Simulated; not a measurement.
# BeCl2 (SMILES [Cl][Be][Cl]) at 5 levels

Wanted: a comparison of 5 runs (UHF/STO-3G, B3LYP/STO-3G, UB3LYP/STO-3G, CCSDT(Q)/STO-3G, CCSDT/STO-3G) of BeCl2. 

The calculation is run with an electronic-structure code.

30 further runs of the same task are left out: 2 that didn't finish, 28 set aside as unsound or not needed.

### Step 1. The system as given

The species is BeCl2 (3 atoms), meant as a singlet with charge 0. SMILES: `[Cl][Be][Cl]`. The Cl3–Be1 distance was set to 2.201 Å, away from the relaxed value.

Bond lengths: Be1–Cl2 1.762 Å, Be1–Cl3 2.201 Å. Angles: Cl2–Be1–Cl3 180.0°.

### Step 2. A single-point energy at UHF/STO-3G (run 1)

File input.yaml:

```yaml
crystal:
  periodic: [false, false, false]
  atoms:
    - {symbol: Be, position_ang: [-0.003768, -0.004853, 0.440009]}
    - {symbol: Cl, position_ang: [-0.020378, -0.025173, 2.201499]}
    - {symbol: Cl, position_ang: [0.016170, 0.020060, -1.761060]}
basis:
  gaussian:
    orbitals: STO-3G
magnetization:
  spin_polarized: true
  initial_magnetization: 0
hamiltonian:
  xc: hf
accuracy: high
```

The run is started by

```
$ dft run input.yaml --threads 1 --pin off --max-ram 2610MiB --events-out events.jsonl --progress --plain --runs-dir runs
```

The log of the run:

```text
Warning: RAYON_NUM_THREADS=1 ignored (pool sized by the plan → 1); use --threads N
Functional definition: HF
  name "HF"
  exchange = exact_x
  correlation = 0
383 factors; integrals over basis functions are off by at most 2.3e-7 eV
mean field evaluation 1: about -25133.9123 eV, gradient 1.2e1 eV
mean field evaluation 2: about -25133.9219 eV, gradient 1.2e1 eV
mean field evaluation 4: about -25135.7652 eV, gradient 6.6e-1 eV
mean field evaluation 8: about -25135.7714 eV, gradient 7.7e-6 eV
mean field -25135.77138390 eV, -923.7225607205 hartree, gradient 7.1e-9 eV, S^2 0.000000; 0 other end points of the search recorded, 0 dependent functions left out
reference -25135.77138390 eV, -923.7225607205 hartree; 19, 19 occupied and 4, 4 virtual orbitals, 383 factors
Total energy: -25135.77138390 eV, -923.7225607205 hartree
```

Run time: 0.14 s. Hardware: 1 thread of Arm Neoverse V2, shared host.

### Step 3. The energy at B3LYP/STO-3G (run 2)

File molecule.yaml:

```yaml
crystal:
  periodic: [false, false, false]
  atoms:
    - {symbol: Be, position_ang: [-0.003768, -0.004853, 0.440009]}
    - {symbol: Cl, position_ang: [-0.020378, -0.025173, 2.201499]}
    - {symbol: Cl, position_ang: [0.016170, 0.020060, -1.761060]}
basis:
  gaussian:
    orbitals: STO-3G
hamiltonian:
  xc: {name: B3LYP}
accuracy: high
```

The run is started by

```
$ dft run molecule.yaml --threads 1 --pin off --max-ram 2610MiB --events-out events.jsonl --progress --plain --runs-dir runs
```

The log of the run:

```text
Warning: RAYON_NUM_THREADS=1 ignored (pool sized by the plan → 1); use --threads N
Functional definition: B3LYP
  name "B3LYP"
  parameter a0 = 0.2
  parameter ax = 0.72
  parameter ac = 0.81
  exchange = (1 - a0 - ax)*slater_x + ax*b88_x + a0*exact_x
  correlation = (1 - ac)*vwn_rpa_c + ac*lyp_c
383 factors; integrals over basis functions are off by at most 2.3e-7 eV
mean field evaluation 1: about -25170.4038 eV, gradient 1.4e1 eV
mean field evaluation 2: about -25168.9557 eV, gradient 2.5e1 eV
mean field evaluation 4: about -25171.6895 eV, gradient 5.3e-1 eV
mean field evaluation 8: about -25171.7468 eV, gradient 2.9e-3 eV
mean field evaluation 16: about -25171.7468 eV, gradient 7.4e-8 eV
mean field -25171.74679056 eV, -925.0446325303 hartree, gradient 7.4e-8 eV, S^2 0.000000; 0 other end points of the search recorded, 0 dependent functions left out
reference -25171.74681949 eV, -925.0446335933 hartree; 19, 19 occupied and 4, 4 virtual orbitals, 383 factors
Total energy: -25171.74681949 eV, -925.0446335933 hartree
```

Wall time 1 s (1 thread of Arm Neoverse V2, shared host); peak memory 0.093 GiB.

Runs 3 to 4 aren't shown in full; the table further down has their settings and results.

### Step 4. A single-point energy at CCSDT/STO-3G (run 5)

File run.yaml:

```yaml
crystal:
  periodic: [false, false, false]
  atoms:
    - {symbol: Be, position_ang: [-0.003768, -0.004853, 0.440009]}
    - {symbol: Cl, position_ang: [-0.020378, -0.025173, 2.201499]}
    - {symbol: Cl, position_ang: [0.016170, 0.020060, -1.761060]}
basis:
  gaussian:
    orbitals: STO-3G
correlation:
  method: ccsdt
  frozen_orbitals: {Be: 0, Cl: 5}
accuracy: high
scf:
  omitted_lower_state_checks: [cluster_reference, increment]
```

The run is started by

```
$ dft run run.yaml --threads 1 --pin off --max-ram 2610MiB --events-out events.jsonl --progress --plain --runs-dir runs
```

The log of the run:

```text
Warning: RAYON_NUM_THREADS=1 ignored (pool sized by the plan → 1); use --threads N
[... 12 lines left out ...]
10 core orbitals not correlated: weight in the atoms' cores, before any rotation towards them, 1.000 or more for the frozen orbitals, at most 0.000 for the correlated occupied ones
[... 23 lines left out ...]
Total energy: -25137.11020706 eV, -923.7717615642 hartree
Checks for a lower state left out: cluster_reference, increment
```

Run time: 0.34 s. Hardware: 1 thread of Arm Neoverse V2, shared host.

### Step 5. Overview of the runs

| run | level | frozen core orbitals | energy (Eh) | wall time |
| --- | --- | --- | --- | --- |
| 1 | UHF/STO-3G | – | -923.722561 | 0.14 s |
| 2 | B3LYP/STO-3G | – | -925.044634 | 1 s |
| 3 | UB3LYP/STO-3G | – | -925.044634 | 1.9 s |
| 4 | CCSDT(Q)/STO-3G | 10 | -923.771758 | 0.52 s |
| 5 | CCSDT/STO-3G | 10 | -923.771762 | 0.34 s |

### Step 6. Outcome

```
                                           quantity          value
                                run 5: total energy  -923.77176 Eh
run 5: correlation energy (10 core orbitals frozen)      -49.2 mEh
                               run 5: T1 diagnostic          0.014
```

What this shows: Below the UHF energy at the same shape and in the same basis (STO-3G): CCSDT(Q) -49.2 mEh; CCSDT -49.2 mEh. In runs 1, 2, 3, 4, 5 the basis is minimal, so the values are rough. All runs together took 3.9 s, the longest 1.9 s.
